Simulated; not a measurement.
# CuF+ (doublet): energies up the ladder, part 2 of 2

Aim: energies up the ladder, for CuF+ (doublet), with the cost of each level. Charge +1. Spin multiplicity 2.

Gaussian bases. The steps go on from the part before.

### Step 7. Single point, B3LYP-D4/def2-TZVPP

input.yaml

```yaml
crystal:
  periodic: [false, false, false]
  atoms:
    - { symbol: F, position_ang: [0.0, 0.0, 0.01276926] }
    - { symbol: Cu, position_ang: [0.0, 0.0, 1.70152074] }
magnetization:
  spin_polarized: true
  initial_magnetization: 1
total_charge: 1
basis:
  gaussian: { orbitals: def2-TZVPP }
hamiltonian:
  xc: { name: B3LYP }
  dispersion: d4
```

Run with:

```bash
$ dft run input.yaml --threads 2 --pin off --max-ram 5120MiB --backend cpu --events-out ev --progress --plain --runs-dir out
```

Output:

```text
Warning: RAYON_NUM_THREADS=2 ignored (pool sized by the plan → 2); use --threads N
Engine: dft, aarch64-unknown-linux-gnu
Functional definition: B3LYP
  parameter a0 = 0.2
  parameter ax = 0.72
  parameter ac = 0.81
  exchange = (1 - a0 - ax)*slater_x + ax*b88_x + a0*exact_x
  correlation = (1 - ac)*vwn_rpa_c + ac*lyp_c
729 factors; their error is unknown
mean field evaluation 1: about -47334.1481 eV, gradient 9.8e1 eV
mean field evaluation 2: about -47110.8322 eV, gradient 3.5e2 eV
mean field evaluation 4: about -47344.3973 eV, gradient 4.8e1 eV
mean field evaluation 8: about -47349.6917 eV, gradient 3.1e-1 eV
mean field evaluation 16: about -47349.7243 eV, gradient 1.4e-4 eV
mean field evaluation 32: about -47349.7243 eV, gradient 9.5e-6 eV
mean field -47349.72426944 eV, -1740.0702721059 hartree, gradient 9.5e-6 eV, S^2 0.752422; 1 other end points of the search recorded, 0 dependent functions left out
reference -47349.72448572 eV, -1740.0702800542 hartree; 19, 18 occupied and 76, 77 virtual orbitals, 729 factors
Total energy: -47349.74333363 eV, -1740.0709727020 hartree
```

It took 7.9 s on 2 threads of Arm Neoverse N1, shared host; peak memory 0.27 GiB.

### Step 8. Single point, wB97M-V/def2-TZVPP

input.yaml, as its differences from that of step 7:

```diff
@@ -12,3 +12,2 @@
 hamiltonian:
-  xc: { name: B3LYP }
-  dispersion: d4
+  xc: { name: wB97M-V }
```

Run with:

```bash
$ dft run input.yaml --threads 2 --pin off --max-ram 5120MiB --backend cpu --events-out ev --progress --plain --runs-dir out
```

Output:

```text
Warning: RAYON_NUM_THREADS=2 ignored (pool sized by the plan → 2); use --threads N
[... 1 set-up line as earlier in the session ...]
Functional definition: wB97M-V
  parameter omega = 0.3/bohr
  parameter cx = 0.15
  parameter cx01 = 1.007
  parameter cx10 = 0.259
  parameter css00 = 0.443
  parameter css04 = -1.437
  parameter css10 = -4.535
  parameter css20 = -3.390
  parameter css43 = 4.278
  parameter cos00 = 1.000
  parameter cos10 = 1.358
  parameter cos20 = 2.924
  parameter cos21 = -8.812
  parameter cos60 = -1.390
  parameter cos61 = 9.142
  parameter b = 6.0
  parameter c = 0.01
  gx(w, u) = 1 - cx + cx01*u + cx10*w
  gss(w, u) = css00 + css04*u^4 + css10*w + css20*w^2 + css43*w^4*u^3
  gos(w, u) = cos00 + cos10*w + (cos20 + cos21*u)*w^2 + (cos60 + cos61*u)*w^6
  exchange = spin_sum(e_x_unif_sr(omega)*gx(b97_w, b97_u_x)) + cx*exact_x_sr(omega) + exact_x_lr(omega)
  correlation = spin_sum(e_c_pw_mod_same_spin*gss(b97_w, b97_u_same))
      + integral(e_c_pw_mod_opposite_spin*gos(b97_w_opposite, b97_u_opposite)) + vv10(b, c)
705 factors; their error is unknown
94 factors; integrals over basis functions are off by at most 7.1e-5 eV
mean field evaluation 1: about -47332.4468 eV, gradient 9.2e1 eV
mean field evaluation 2: about -47291.8916 eV, gradient 2.0e2 eV
mean field evaluation 4: about -47345.1451 eV, gradient 1.1e1 eV
mean field evaluation 8: about -47345.4215 eV, gradient 1.3e-1 eV
mean field evaluation 16: about -47345.4388 eV, gradient 7.7e-4 eV
mean field evaluation 32: about -47345.2184 eV, gradient 6.3e0 eV
mean field -47345.43878409 eV, -1739.9127834241 hartree, gradient 9.4e-6 eV, S^2 0.752898; 1 other end points of the search recorded, 0 dependent functions left out
reference -47345.43885430 eV, -1739.9127860043 hartree; 19, 18 occupied and 76, 77 virtual orbitals, 705 factors
Total energy: -47345.43885430 eV, -1739.9127860043 hartree
```

It took 29 s on 2 threads of Arm Neoverse N1, shared host; peak memory 0.37 GiB.

### Step 9. Single point, B2PLYP/def2-TZVPP

input.yaml, as its differences from that of step 8:

```diff
@@ -12,2 +12,4 @@
 hamiltonian:
-  xc: { name: wB97M-V }
+  xc: { name: B2PLYP }
+correlation:
+  frozen_orbitals: { Cu: 9, F: 1 }
```

Run with:

```bash
$ dft run input.yaml --threads 2 --pin off --max-ram 5120MiB --backend cpu --events-out ev --progress --plain --runs-dir out
```

Output:

```text
Warning: RAYON_NUM_THREADS=2 ignored (pool sized by the plan → 2); use --threads N
[... 1 set-up line as earlier in the session ...]
Functional definition: B2PLYP
  parameter a = 0.53
  parameter c = 0.27
  exchange = (1 - a)*b88_x + a*exact_x
  correlation = (1 - c)*lyp_c + c*(mp2_os + mp2_ss)
662 factors; integrals over basis functions are off by at most 1.6e-3 eV
mean field evaluation 1: about -47320.6139 eV, gradient 9.1e1 eV
mean field evaluation 2: about -47320.6729 eV, gradient 9.1e1 eV
mean field evaluation 4: about -47331.8150 eV, gradient 2.3e1 eV
mean field evaluation 8: about -47333.4300 eV, gradient 1.0e0 eV
mean field evaluation 16: about -47333.4818 eV, gradient 3.7e-2 eV
mean field evaluation 32: about -47333.3285 eV, gradient 6.2e-1 eV
mean field evaluation 64: about -47309.6203 eV, gradient 4.4e1 eV
mean field -47333.48184550 eV, -1739.4733740358 hartree, gradient 1.5e-6 eV, S^2 0.753157; 6 other end points of the search recorded, 0 dependent functions left out
10 core orbitals not correlated: weight in the atoms' cores, before any rotation towards them, 1.000 or more for the frozen orbitals, at most 0.000 for the correlated occupied ones
reference -47333.48199171 eV, -1739.4733794088 hartree; 9, 8 occupied and 76, 77 virtual orbitals, 662 factors
second order -21.43466140 eV of doubles, -0.00000000 eV of singles
Total energy: -47339.26935028 eV, -1739.6860609137 hartree
```

Run time: 14 s. Hardware: 2 threads of Arm Neoverse N1, shared host; peak memory 0.26 GiB.

### Step 10. Single point, LDA/def2-TZVPP

input.yaml, as its differences from that of step 9:

```diff
@@ -12,4 +12,2 @@
 hamiltonian:
-  xc: { name: B2PLYP }
-correlation:
-  frozen_orbitals: { Cu: 9, F: 1 }
+  xc: lda
```

Run with:

```bash
$ dft run input.yaml --threads 2 --pin off --max-ram 5120MiB --backend cpu --events-out ev --progress --plain --runs-dir out
```

Output:

```text
Warning: RAYON_NUM_THREADS=2 ignored (pool sized by the plan → 2); use --threads N
[... 1 set-up line as earlier in the session ...]
Functional definition: SPW92
  exchange = slater_x
  correlation = pw_c
661 factors; their error is unknown
mean field evaluation 1: about -47238.4326 eV, gradient 1.0e2 eV
mean field evaluation 2: about -46812.5007 eV, gradient 4.3e2 eV
mean field evaluation 4: about -47241.9786 eV, gradient 7.3e1 eV
mean field evaluation 8: about -47253.3260 eV, gradient 2.7e1 eV
mean field evaluation 16: about -47255.4723 eV, gradient 9.9e-6 eV
mean field evaluation 32: about -47255.4737 eV, gradient 4.5e-1 eV
mean field evaluation 64: about -47251.3233 eV, gradient 3.0e1 eV
mean field evaluation 96: about -47255.3542 eV, gradient 6.5e0 eV
mean field -47255.48349188 eV, -1736.6069874093 hartree, gradient 2.7e-6 eV, S^2 0.750819; 11 other end points of the search recorded, 0 dependent functions left out
reference -47255.48354969 eV, -1736.6069895338 hartree; 19, 18 occupied and 76, 77 virtual orbitals, 661 factors
Total energy: -47255.48354969 eV, -1736.6069895338 hartree
```

It took 8 s on 2 threads of Arm Neoverse N1, shared host; peak memory 0.18 GiB.

### Step 11. Single point, PBE0-D4/def2-SVP

input.yaml, as its differences from that of step 10:

```diff
@@ -10,4 +10,5 @@
 basis:
-  gaussian: { orbitals: def2-TZVPP }
+  gaussian: { orbitals: def2-SVP }
 hamiltonian:
-  xc: lda
+  xc: pbe0
+  dispersion: d4
```

Run with:

```bash
$ dft run input.yaml --threads 2 --pin off --max-ram 5120MiB --backend cpu --events-out ev --progress --plain --runs-dir out
```

Output:

```text
Warning: RAYON_NUM_THREADS=2 ignored (pool sized by the plan → 2); use --threads N
[... 7 set-up lines as earlier in the session ...]
478 factors; integrals over basis functions are off by at most 6.1e-4 eV
mean field evaluation 1: about -47318.3058 eV, gradient 6.0e1 eV
mean field evaluation 2: about -47244.9246 eV, gradient 1.7e2 eV
mean field evaluation 4: about -47328.5870 eV, gradient 1.6e1 eV
mean field evaluation 8: about -47329.3590 eV, gradient 5.5e-1 eV
mean field evaluation 16: about -47329.3602 eV, gradient 7.8e-4 eV
mean field evaluation 32: about -47329.3346 eV, gradient 2.5e0 eV
mean field -47329.36016264 eV, -1739.3219049843 hartree, gradient 4.9e-6 eV, S^2 0.752597; 1 other end points of the search recorded, 0 dependent functions left out
reference -47329.36022725 eV, -1739.3219073589 hartree; 19, 18 occupied and 26, 27 virtual orbitals, 478 factors
Total energy: -47329.36953099 eV, -1739.3222492649 hartree
```

It took 3 s on 2 threads of Arm Neoverse N1, shared host; peak memory 0.11 GiB.

### Step 12. Single point, PBE-D4/def2-SVP

input.yaml, as its differences from that of step 11:

```diff
@@ -12,3 +12,3 @@
 hamiltonian:
-  xc: pbe0
+  xc: pbe
   dispersion: d4
```

Run with:

```bash
$ dft run input.yaml --threads 2 --pin off --max-ram 5120MiB --backend cpu --events-out ev --progress --plain --runs-dir out
```

Output:

```text
Warning: RAYON_NUM_THREADS=2 ignored (pool sized by the plan → 2); use --threads N
[... 6 set-up lines as earlier in the session ...]
532 factors; their error is unknown
mean field evaluation 1: about -47316.5798 eV, gradient 6.4e1 eV
mean field evaluation 2: about -47108.2156 eV, gradient 2.5e2 eV
mean field evaluation 4: about -47321.1597 eV, gradient 4.8e1 eV
mean field evaluation 8: about -47327.4599 eV, gradient 2.0e1 eV
mean field evaluation 16: about -47329.1785 eV, gradient 7.4e-2 eV
mean field evaluation 32: about -47329.2047 eV, gradient 3.7e-3 eV
mean field evaluation 64: about -47329.1710 eV, gradient 1.4e0 eV
mean field evaluation 96: about -47329.1722 eV, gradient 3.1e-1 eV
mean field -47329.17860953 eV, -1739.3152330308 hartree, gradient 5.5e-6 eV, S^2 0.750821; 15 other end points of the search recorded, 0 dependent functions left out
reference -47329.17869245 eV, -1739.3152360782 hartree; 19, 18 occupied and 26, 27 virtual orbitals, 532 factors
Total energy: -47329.19002571 eV, -1739.3156525675 hartree
```

Run time: 11 s. Hardware: 2 threads of Arm Neoverse N1, shared host; peak memory 0.11 GiB.

### Step 13. The levels compared

```
             level  F1–Cu2 (Å)  rotational constants (MHz)  highest frequency (cm⁻¹)  CPU time
PBE0-D4/def2-TZVPP      1.6888                       12144                       696      96 s
```

Constants are for the commonest isotopes at the equilibrium geometry; times are CPU times of the relaxations.

### Step 14. Total energies

```
               level  energy (eV)  CPU time
   PBE-D4/def2-TZVPP  -47339.2576      31 s
r2SCAN-D4/def2-TZVPP  -47347.0391      32 s
 B3LYP-D4/def2-TZVPP  -47349.7433      14 s
  wB97M-V/def2-TZVPP  -47345.4389      54 s
   B2PLYP/def2-TZVPP  -47339.2694      25 s
      LDA/def2-TZVPP  -47255.4835      14 s
    PBE0-D4/def2-SVP  -47329.3695       5 s
     PBE-D4/def2-SVP  -47329.1900      20 s
```

### Step 15. Results

The summary covers parts 1 to 2.

```
                         quantity          value
     F1–Cu2 at PBE0-D4/def2-TZVPP        1.689 Å
frequencies at PBE0-D4/def2-TZVPP       696 cm⁻¹
        energy at PBE-D4/def2-SVP  -47329.190 eV
```

**Reading.** No mode is imaginary, so the geometry is a minimum. These totals serve in differences with atoms or fragments at the same level; alone they don't rank the methods.
